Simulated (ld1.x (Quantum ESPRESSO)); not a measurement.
# Pseudopotential generation for sulfur: TM, PBE

Do these settings give a usable potential? It is generated, then checked for transferability, scattering, ghosts and hardness.

Method: ld1.x (Quantum ESPRESSO) 7.5, PBE, non-relativistic.

6 further runs of the same task are left out: 6 set aside as unsound or not needed.

### 1 Settings

The settings as typed:

```json
{"element": "sulfur (S, Z = 16)", "type": "norm-conserving Troullier–Martins (Kleinman–Bylander form)", "frozen core": "[Ne]", "valence charge": "6", "reference configuration": "3s2 3p4", "partial waves": "3s (bound): rc 1.25 bohr; 3p (bound): rc 1.05 bohr; 3d channel at 0.4 Ry: rc 1.34 bohr", "local potential": "all-electron potential smoothed inside 0.85 bohr (lloc = -1)", "core correction": "a·sin(br)/r model core inside 0.95 bohr"}
```

The outer shells as boxes (Hund's rule for the drawing; the calculation is spin-unpolarised):

```
[Ne] core
3s [↑↓]
3p [↑↓][↑ ][↑ ]
```

An earlier all-electron run gives the scale for the radii.

All-electron outer shells of the reference configuration (PBE, non-relativistic, ld1.x):

```
shell  level (eV)  outermost node (bohr)  outermost maximum (bohr)
   2s     -210.43                   0.13                      0.39
   2p     -156.49                      –                      0.33
   3s      -17.14                   0.60                      1.42
   3p       -7.02                   0.58                      1.61
```

### 2 Generation

S.in reads:

```
 &input
   title='S', zed=16., rel=0, dft='PBE', iswitch=3,
   config='[Ne] 3s2 3p4 3d-2',
   nld=3, rlderiv=1.45, eminld=-3.0, emaxld=5.0, deld=0.02
 /
 &inputp
   pseudotype=2, tm=.true., lloc=-1, rcloc=0.85,
   nlcc=.true., rcore=0.95,
   file_pseudopw='S.UPF', file_wfcaegen='ae.wfc', file_wfcncgen='nc.wfc', file_beta='beta', file_chi='chi'
 /
3
3S  1  0   2.00   0.00  1.25  1.25  0.0
3P  2  1   4.00   0.00  1.05  1.05  0.0
3D  3  2  -2.00   0.40  1.34  1.34  0.0
 &test
   configts(1)='3s2 3p4'
 /
```

On the command line:

```console
ld1.x < S.in > S.out
```

The output, S.out (without the banner and most projector matrices):

```text
     Program LD1 v.7.5
     --------------------------- All-electron run ----------------------------

     S

     atomic number is 16.00
     dft =PBE   lsd =0 sic =0 latt =0  beta=0.20 tr2=1.0E-14
     Exchange-correlation= PBE
                           (   1   4   3   4   0   0   0)
     mesh =1151 r(mesh) =  99.72449 a.u. xmin = -7.00 dx = 0.01250
     1 Ry =  13.60569312 eV

     n l     nl                  e(Ry)          e(Ha)          e(eV)
     1 0     1S 1( 2.00)      -176.2179       -88.1090     -2397.5669
     2 0     2S 1( 2.00)       -15.4662        -7.7331      -210.4285
     2 1     2P 1( 6.00)       -11.5019        -5.7509      -156.4912
     3 0     3S 1( 2.00)        -1.2600        -0.6300       -17.1434
     3 1     3P 1( 4.00)        -0.5161        -0.2580        -7.0213

     final scf error:  9.4E-15 reached in  25 iterations

     Etot =    -795.831310 Ry,    -397.915655 Ha,  -10827.836584 eV

     Ekin =     794.794364 Ry,     397.397182 Ha,   10813.728216 eV
     Encl =   -1893.559534 Ry,    -946.779767 Ha,  -25763.189925 eV
     Eh   =     353.694887 Ry,     176.847443 Ha,    4812.264091 eV
     Exc  =     -50.761028 Ry,     -25.380514 Ha,    -690.638966 eV

     normalization and overlap integrals

     s(1S/1S) =  1.000000  <r> =   0.0973  <r2> =    0.0127  r(max) =   0.0641
     s(2S/2S) =  1.000000  <r> =   0.4811  <r2> =    0.2753  r(max) =   0.3877
     s(2P/2P) =  1.000000  <r> =   0.4432  <r2> =    0.2455  r(max) =   0.3254
     s(3S/3S) =  1.000000  <r> =   1.7003  <r2> =    3.3654  r(max) =   1.4225
     s(3P/3P) =  1.000000  <r> =   2.0716  <r2> =    5.1752  r(max) =   1.6119

     ------------------------ End of All-electron run ------------------------

     --------------------- Generating NC pseudopotential ---------------------

      Generating local potential from pseudized AE potential:
      Matching radius rcloc =   0.8500

      Local pseudo, rcloc= 0.841 Estimated cut-off energy=    34.16 Ry

      Computing core charge for nlcc:

       r > 0.95 : true rho core
       r < 0.95 : rho core = a sin(br)/r    a=   3.68  b=   2.86

      Integrated core pseudo-charge :   1.53

      Wfc   3S  rcut= 1.255  Using Troullier-Martins method

      Wfc   3P  rcut= 1.054  Using Troullier-Martins method

      Wfc   3D  rcut= 1.353  Using Troullier-Martins method

     ------------------- End of pseudopotential generation -------------------

     [... the all-electron block is printed once more ...]


     Computing logarithmic derivative in   1.44945
     Computing logarithmic derivative in   1.44945
     Computing the partial wave expansion
     R is outside the sphere for l=    0 j= 0.00
     R is outside the sphere for l=    1 j= 0.00
     R is outside the sphere for l=    2 j= 0.00

     ---------------------- Testing the pseudopotential ----------------------

     S

     atomic number is 16.00   valence charge is  6.00
     dft =PBE   lsd =0 sic =0 latt =0  beta=0.20 tr2=1.0E-14
     mesh =1151 r(mesh) =  99.72449 xmin = -7.00 dx = 0.01250

     n l     nl             e AE (Ry)        e PS (Ry)    De AE-PS (Ry)
     1 0     3S   1( 2.00)       -1.26002       -1.26002       -0.00000
     2 1     3P   1( 4.00)       -0.51605       -0.51605       -0.00000

     eps = 4.5E-16  iter =  4

     Etot =    -795.831310 Ry,    -397.915655 Ha,  -10827.836584 eV
     Etotps =   -22.087243 Ry,     -11.043622 Ha,    -300.512252 eV

     Ekin =       7.889419 Ry,       3.944709 Ha,     107.341013 eV
     Encl =     -44.864793 Ry,     -22.432396 Ha,    -610.416602 eV
     Ehrt =      16.768856 Ry,       8.384428 Ha,     228.151909 eV
     Ecxc =      -6.379181 Ry,      -3.189591 Ha,     -86.793180 eV
     (Ecc =      -1.855479 Ry,      -0.927739 Ha,     -25.245072 eV)
     Epseu=       4.498456 Ry,       2.249228 Ha,      61.204608 eV

     ---------------------- End of pseudopotential test ----------------------
```

Wall time 0.91 s (1 thread, shared host). This counts the later configuration tests of the new file too.

Partial waves on a coarse radial grid (AE all-electron, PS pseudo):

```tsv
r (bohr)	3s AE	3s PS
0.067	0.2003	0.0251
0.134	-0.0164	0.0507
0.201	-0.2426	0.0776
0.268	-0.3742	0.1063
0.335	-0.4057	0.1374
0.402	-0.3597	0.1717
0.469	-0.2627	0.2099
0.536	-0.1372	0.2526
0.603	0.0003	0.3002
0.670	0.1381	0.3531
0.737	0.2686	0.4110
0.804	0.3874	0.4731
0.871	0.4919	0.5377
0.938	0.5814	0.6024
1.005	0.6562	0.6638
1.072	0.7168	0.7187
1.139	0.7640	0.7642
1.206	0.7987	0.7987
1.273	0.8222	0.8222
1.340	0.8358	0.8358
1.407	0.8408	0.8408
1.474	0.8384	0.8384
1.541	0.8298	0.8298
1.608	0.8160	0.8160
1.675	0.7980	0.7980
1.742	0.7766	0.7766
```

### 3 Testing the new file in other configurations

S.test.in reads:

```
 &input
   title='S', zed=16., rel=0, dft='PBE', iswitch=2,
   config='[Ne] 3s2 3p4 3d-2'
 /
 &test
   file_pseudo='S.UPF', nconf=8,
   configts(1)='3s2 3p4',
   configts(2)='3s2 3p3',
   configts(3)='3s2 3p2',
   configts(4)='3s2 3p1',
   configts(5)='3s2 3p4.3',
   configts(6)='3s1 3p5',
   configts(7)='3s1 3p4',
   configts(8)='3s2 3p3.5'
 /
```

On the command line:

```console
ld1.x < S.test.in > S.test.out
```

S.test.out, the pseudopotential blocks:

```text
     ---------------------- Testing the pseudopotential ----------------------

     S

     atomic number is 16.00   valence charge is  6.00
     dft =PBE   lsd =0 sic =0 latt =0  beta=0.20 tr2=1.0E-14
     mesh =1151 r(mesh) =  99.72449 xmin = -7.00 dx = 0.01250

     n l     nl             e AE (Ry)        e PS (Ry)    De AE-PS (Ry)
     1 0     3S   1( 2.00)       -1.26002       -1.26002       -0.00000
     2 1     3P   1( 4.00)       -0.51605       -0.51605       -0.00000

     eps = 2.7E-16  iter =  4

     Etot =    -795.831310 Ry,    -397.915655 Ha,  -10827.836584 eV
     Etotps =   -22.087243 Ry,     -11.043622 Ha,    -300.512255 eV

     Ekin =       7.889419 Ry,       3.944709 Ha,     107.341009 eV
     Encl =     -44.864792 Ry,     -22.432396 Ha,    -610.416598 eV
     Ehrt =      16.768856 Ry,       8.384428 Ha,     228.151909 eV
     Ecxc =      -6.379181 Ry,      -3.189591 Ha,     -86.793180 eV
     (Ecc =      -1.855479 Ry,      -0.927739 Ha,     -25.245072 eV)
     Epseu=       4.498456 Ry,       2.249228 Ha,      61.204606 eV

     ---------------------- End of pseudopotential test ----------------------

     ---------------------- Testing the pseudopotential ----------------------

     S

     [...]
     n l     nl             e AE (Ry)        e PS (Ry)    De AE-PS (Ry)
     1 0     3S   1( 2.00)       -2.02172       -2.01825       -0.00347
     2 1     3P   1( 3.00)       -1.23538       -1.23267       -0.00271

     eps = 2.5E-15  iter =  9

     Etot =    -794.965313 Ry,    -397.482657 Ha,  -10816.054098 eV
     Etotps =   -21.222269 Ry,     -10.611135 Ha,    -288.743682 eV
     dEtot_ae =       0.865997 Ry
     dEtot_ps =       0.864974 Ry,   Delta E=       0.001023 Ry

     [...]
     ---------------------- End of pseudopotential test ----------------------

     ---------------------- Testing the pseudopotential ----------------------

     S

     [...]
     n l     nl             e AE (Ry)        e PS (Ry)    De AE-PS (Ry)
     1 0     3S   1( 2.00)       -2.88528       -2.87204       -0.01324  !
     2 1     3P   1( 2.00)       -2.05709       -2.04496       -0.01212  !

     eps = 8.6E-15  iter = 13

     Etot =    -793.326602 Ry,    -396.663301 Ha,  -10793.758288 eV
     Etotps =   -19.590126 Ry,      -9.795063 Ha,    -266.537240 eV
     dEtot_ae =       2.504709 Ry
     dEtot_ps =       2.497118 Ry,   Delta E=       0.007591 Ry

     [...]
     ---------------------- End of pseudopotential test ----------------------

     ---------------------- Testing the pseudopotential ----------------------

     S

     [...]
     n l     nl             e AE (Ry)        e PS (Ry)    De AE-PS (Ry)
     1 0     3S   1( 2.00)       -3.82802       -3.79048       -0.03754  !
     2 1     3P   1( 1.00)       -2.96036       -2.92212       -0.03824  !

     eps = 3.8E-16  iter = 18

     Etot =    -790.823966 Ry,    -395.411983 Ha,  -10759.708201 eV
     Etotps =   -17.110639 Ry,      -8.555319 Ha,    -232.802103 eV
     dEtot_ae =       5.007344 Ry
     dEtot_ps =       4.976604 Ry,   Delta E=       0.030739 Ry

     [...]
     ---------------------- End of pseudopotential test ----------------------

     ---------------------- Testing the pseudopotential ----------------------

     S

     [...]
     n l     nl             e AE (Ry)        e PS (Ry)    De AE-PS (Ry)
     1 0     3S   1( 2.00)       -1.05713       -1.05750        0.00037
     2 1     3P   1( 4.30)       -0.32538       -0.32558        0.00020

     eps = 5.7E-15  iter = 26

     Etot =    -795.957188 Ry,    -397.978594 Ha,  -10829.549242 eV
     Etotps =   -22.213156 Ry,     -11.106578 Ha,    -302.225377 eV
     dEtot_ae =      -0.125878 Ry
     dEtot_ps =      -0.125912 Ry,   Delta E=       0.000034 Ry

     [...]
     ---------------------- End of pseudopotential test ----------------------

     ---------------------- Testing the pseudopotential ----------------------

     S

     [...]
     n l     nl             e AE (Ry)        e PS (Ry)    De AE-PS (Ry)
     1 0     3S   1( 1.00)       -1.30876       -1.30765       -0.00112
     2 1     3P   1( 5.00)       -0.55601       -0.55549       -0.00052

     eps = 5.4E-15  iter = 18

     Etot =    -795.082866 Ry,    -397.541433 Ha,  -10817.653484 eV
     Etotps =   -21.339133 Ry,     -10.669566 Ha,    -290.333694 eV
     dEtot_ae =       0.748444 Ry
     dEtot_ps =       0.748110 Ry,   Delta E=       0.000334 Ry

     [...]
     ---------------------- End of pseudopotential test ----------------------

     ---------------------- Testing the pseudopotential ----------------------

     S

     [...]
     n l     nl             e AE (Ry)        e PS (Ry)    De AE-PS (Ry)
     1 0     3S   1( 1.00)       -2.06925       -2.06526       -0.00400
     2 1     3P   1( 4.00)       -1.27675       -1.27364       -0.00311

     eps = 8.3E-15  iter =  9

     Etot =    -794.175838 Ry,    -397.087919 Ha,  -10805.312739 eV
     Etotps =   -20.433664 Ry,     -10.216832 Ha,    -278.014157 eV
     dEtot_ae =       1.655472 Ry
     dEtot_ps =       1.653580 Ry,   Delta E=       0.001892 Ry

     [...]
     ---------------------- End of pseudopotential test ----------------------

     ---------------------- Testing the pseudopotential ----------------------

     S

     [...]
     n l     nl             e AE (Ry)        e PS (Ry)    De AE-PS (Ry)
     1 0     3S   1( 2.00)       -1.62617       -1.62495       -0.00122
     2 1     3P   1( 3.50)       -0.86115       -0.86029       -0.00086

     eps = 7.8E-16  iter = 12

     Etot =    -795.488324 Ry,    -397.744162 Ha,  -10823.170026 eV
     Etotps =   -21.744440 Ry,     -10.872220 Ha,    -295.848175 eV
     dEtot_ae =       0.342986 Ry
     dEtot_ps =       0.342804 Ry,   Delta E=       0.000182 Ry

     [...]
     ---------------------- End of pseudopotential test ----------------------
```

The tests as a table, with energies relative to 3s2 3p4.

```tsv
valence configuration	charge	ΔE all-electron (eV)	error AE − PS (meV)
3s2 3p3	+1	11.782	+14
3s2 3p2	+2	34.078	+103
3s2 3p1	+3	68.128	+418
3s2 3p4.3	-0.3	-1.713	+0.5
3s1 3p5	0	10.183	+4.5
3s1 3p4	+1	22.524	+26
3s2 3p3.5	+0.5	4.667	+2.5
```

### 4 Scattering by logarithmic derivatives

Taken from the files of the generation run. The phase is arctan(r·u′/u) with u = r·R, unwrapped, with energies in Ry. A pole is an energy at which the radial function vanishes at the test radius. The pseudo phase is shifted by a multiple of π to meet the all-electron one at the reference energy. Levels narrower than the energy grid can be missing from the poles. The last column is the largest difference on the grid between −1 and +1 Ry.

```tsv
channel	radius (bohr)	reference (Ry)	poles AE	poles PS	window around the reference with phases within 0.05 rad (Ry)	largest difference near zero (rad)
s	1.45	-1.26	none	-0.59	below -0.8	3.084
p	1.45	-0.52	none	4.41	below 1.9	0.028
d	1.45	0.40	none	none	the whole range	0.000
```

Phases (rad) along the scan:

```tsv
E (Ry)	s AE	s PS	p AE	p PS
-3.00	0.828	0.808	1.052	1.043
-2.52	0.679	0.660	0.988	0.980
-2.04	0.464	0.450	0.902	0.895
-1.56	0.163	0.159	0.784	0.779
-1.08	-0.204	-0.207	0.613	0.611
-0.60	-0.556	-1.246	0.367	0.367
-0.12	-0.829	-3.871	0.032	0.029
0.36	-1.020	-4.091	-0.346	-0.360
0.84	-1.154	-4.238	-0.677	-0.705
1.32	-1.250	-4.343	-0.919	-0.959
1.80	-1.321	-4.420	-1.087	-1.135
2.28	-1.376	-4.479	-1.204	-1.261
2.76	-1.420	-4.527	-1.290	-1.355
3.24	-1.456	-4.565	-1.354	-1.429
3.72	-1.487	-4.597	-1.405	-1.491
4.20	-1.513	-4.625	-1.445	-1.547
4.68	-1.536	-4.648	-1.479	-1.602
```

### 5 Cutoff and ghost test in a Bessel basis

A separate test, outside the generator: the pseudo-atom's Hamiltonian at the reference potential is diagonalised in spherical Bessel functions j_l(qr) that vanish at 20 bohr, with q² up to the cutoff.

All-electron valence levels (Ry): 3s -1.2600, 3p -0.5161. The lowest levels of each channel (Ry) by cutoff; the last column sums, over occupied levels, occupation times the distance from the level at 400 Ry. A positive value at high cutoff is not a bound level.

```tsv
cutoff (Ry)	s #1	p #1	d #1	f #1	Σ f·Δε (mRy)
8	-1.1718	-0.4248	0.0707	0.1174	541.3
21	-1.2532	-0.4341	0.0704	0.1174	341.3
40	-1.2579	-0.4382	0.0703	0.1174	315.5
70	-1.2596	-0.4827	0.0702	0.1174	133.9
110	-1.2599	-0.5151	0.0702	0.1174	4.0
160	-1.2600	-0.5158	0.0702	0.1174	0.9
200	-1.2600	-0.5158	0.0702	0.1174	0.8
400	-1.2600	-0.5160	0.0702	0.1174	0.0
```

The sum stays within 10 mRy from 110 Ry and within 1 mRy from 160 Ry. The sum leaves out empty levels, which can need more. Ghost test: no level below the all-electron spectrum of its channel (s, p, d, f tested).

### 6 Outcome

| quantity | value |
| --- | --- |
| cutoffs for 10 and 1 mRy, occupied levels | 110 Ry and 160 Ry |
| bound ghosts | none below the valence levels; a pole at negative energy in s is suspect |
| largest test error (AE − PS) | +418 meV, for 3s2 3p1 |
| largest phase difference near zero energy, channels read | 3.084 rad |

In words: By total energies transferability is poor: the largest error is 418 meV on 68.1 eV, for 3s2 3p1. That test lies far up in energy; among those under 40 eV, nearer to bonding, the largest error is 103 meV. By its cutoff, 110 Ry for the looser tolerance, it is hard. The slowest occupied level is 3p: taken alone it needs 110 Ry to come within 1 mRy, against 55 Ry for 3s. The ghost test, which looks below the valence levels, finds nothing, but the pseudo curve has an extra pole at negative energy (s at -0.59 Ry): a spurious bound state among the atom's levels is likely, and the file can't be cleared. Near zero energy the largest phase difference among the channels read is 3.08 rad, in the s channel. A step near π is an extra or missing state, not a misfit of shape. The pseudo curves have a pole with no partner nearby in the atom's: s at -0.59 Ry.
